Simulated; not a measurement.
# NbTeS: the cost of one run

Program: an electronic-structure code. Level of theory: DFT PBE+D3(BJ), scalar-relativistic, plane waves, PAW. These are calculated values, not measurements.

19 further runs of the same task are left out: 19 set aside as unsound or not needed.

## (1) The structure to begin with

Symmetry: P3m1, No. 156, trigonal system. Conventional cell: a = 3.440 Å, b = 3.440 Å, c = 32.000 Å, α = 90.00°, β = 90.00°, γ = 120.00°. Nb (site symmetry 3m) has 3 S at 2.40 Å and 3 Te at 2.72 Å as nearest neighbours. S (site symmetry 3m) is surrounded by 3 Nb at 2.40 Å. Te (site symmetry 3m) has 3 Nb at 2.72 Å as nearest neighbours.

As a file:

```cif
data_structure
_symmetry_space_group_name_H-M 'P3m1'
_symmetry_Int_Tables_number 156
_cell_length_a 3.4400
_cell_length_b 3.4400
_cell_length_c 32.0000
_cell_angle_alpha 90.000
_cell_angle_beta 90.000
_cell_angle_gamma 120.000
_cell_volume 327.94
loop_
_atom_site_label
_atom_site_type_symbol
_atom_site_symmetry_multiplicity
_atom_site_Wyckoff_symbol
_atom_site_fract_x
_atom_site_fract_y
_atom_site_fract_z
_atom_site_occupancy
Nb1 Nb 1 a 0.00000 0.00000 0.50526 1
S1 S 1 b 0.33333 0.66667 0.54729 1
Te1 Te 1 c 0.66667 0.33333 0.44701 1
```

This is the geometry of the first run shown, built on a cell relaxed beforehand with the same method.

## (2) Plan of the line

Atoms count from 1 in the order of the input.

The lattice constant and the thickness of a sheet are varied, nothing relaxed.

- lattice constant a of the sheet (both vectors scaled alike): 7 values from 3.347 to 3.626 Å
- thickness: height of S2 above Te3, all heights scaled alike: 7 values from 3.209 to 3.561 Å

Nothing else is relaxed. Points are written as (first, second).

## (3) Point (3.440 Å, 3.209 Å)

Along c the cell is not periodic, so the sheet has no images above or below.

input.yaml

```yaml
crystal:
  lattice:
    - [3.44, 0.0, 0.0]
    - [-1.72, 2.979127389, 0.0]
    - [0.0, 0.0, 32.0]
  atoms:
    - { symbol: Nb, position: [0.0, 0.0, 0.5052556916] }
    - { symbol: S, position: [0.3333333333, 0.6666666667, 0.5472900687] }
    - { symbol: Te, position: [0.6666666667, 0.3333333333, 0.4470088187] }
  periodic: [true, true, false]
basis:
  ecutwfc: 420
kpoints:
  mp_grid: { grid: [15, 15, 1] }
hamiltonian:
  xc: pbe
  dispersion: d3bj
scf:
  occupations: { method: gaussian, width: 0.1 }
output:
  forces: true
  stress: true
  eigenvalues: true
```

Started as:

```console
$ dft run input.yaml --threads 1 --pin off --max-ram 3072MiB --backend cpu --events-out ev --progress --plain --runs-dir out
```

Q: Estimate wall time and peak memory on 1 thread of Arm Neoverse V2, shared host.

About 17 s, with a peak of 0.52 GiB.
